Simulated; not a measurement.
**La2Au: from a guess to a relaxed structure**

The task: take a trial cell of La2Au to zero force and stress.

Method: DFT PBE, scalar-relativistic, plane waves, PAW.

### Step 1. The system as given

The structure is hexagonal, space group P6/mmm (No. 191). Conventional cell: a = 3.390 Å, b = 3.390 Å, c = 8.163 Å, α = 90.00°, β = 90.00°, γ = 120.00°. La (site symmetry 6mm) is surrounded by 1 La at 2.69 Å and 1 Au at 2.74 Å. Au (site symmetry 6/mmm) has 2 La at 2.74 Å as nearest neighbours.

As a file:

```xyz
3
Lattice="3.3900 0.0000 0.0000 -1.6950 2.9359 0.0000 0.0000 0.0000 8.1628" Properties=species:S:1:pos:R:3 pbc="T T T"
La    0.0000    0.0000    1.3458
La    0.0000    0.0000    6.8169
Au    0.0000    0.0000    4.0814
```

The cell is invented: random cell by space group and Wyckoff sites (P6/mmm, No. 191). Lengths come from tabulated atomic sizes and are only a guess.

### Step 2. Probe: one point on a coarse mesh

input.yaml

```yaml
crystal:
  lattice:
    - [3.39003255, 0.0, 0.0]
    - [-1.69501627, 2.93585431, 0.0]
    - [0.0, 0.0, 8.16275771]
  atoms:
    - { symbol: La, position: [0.0, 0.0, 0.16487645] }
    - { symbol: La, position: [0.0, 0.0, 0.83512355] }
    - { symbol: Au, position: [0.0, 0.0, 0.5] }
basis:
  ecutwfc: 420
kpoints:
  mp_grid: { grid: [6, 6, 2] }
hamiltonian:
  xc: pbe
scf:
  occupations: { method: gaussian, width: 0.1 }
  lower_state_search: "off"
output:
  forces: true
  stress: true
  eigenvalues: true
```

The run is started by

```console
$ dft run input.yaml --threads 1 --pin off --max-ram 2048MiB --backend cpu --events-out ev --progress --plain --runs-dir out
```

Output (excerpt; [...] marks lines left out):

```text
[...]
SCF converged after 9 iterations
Free energy (F): -25648.162459 eV
[...]
E sigma→0 (E₀):  -25648.151055 eV
Entropy (-TS):   -0.022808 eV (-7.603 meV/atom)
Fermi energy:    14.540061 eV
[...]
--- Forces (eV/Å), atoms counted from 1 ---
  atom   1  La     0.00000000    -0.00000000     1.19868647
  atom   2  La     0.00000000    -0.00000000    -1.19868647
  atom   3  Au    -0.00000000     0.00000000     0.00000000
[...]
--- Stress (GPa, compression-positive) ---
        1.755878       0.000000      -0.000000
        0.000000       1.755878      -0.000000
       -0.000000      -0.000000      25.973202
  P = ⅓ Tr σ = 9.8283 GPa (98.283 kbar)
--- Band table (eV; the first three rows and the last of 14) ---
  k-point 0: bands = ["-91.1773", "-42.9332", "-42.4526", "-42.4526", "-18.6980", "-17.9097", "-4.1706", "-0.9989", "-0.9989", "-0.6681", "-0.4736", "-0.4736", "8.6420", "9.2916", "10.4249", "10.4249", "10.5008", "10.5008", "11.8927", "13.4041", "15.8314", "15.8314", "15.8521", "15.8695", [...]
[...]
```

Run time: 2.2 s. Hardware: 1 thread of Arm Neoverse V2, shared host; peak memory 0.34 GiB.

The probe gives pressure 9.8 GPa, largest force 1.20 eV/Å, gap on this mesh none (metal). A cheap, loose relaxation comes first.

(Continued in part 2 of 3.)
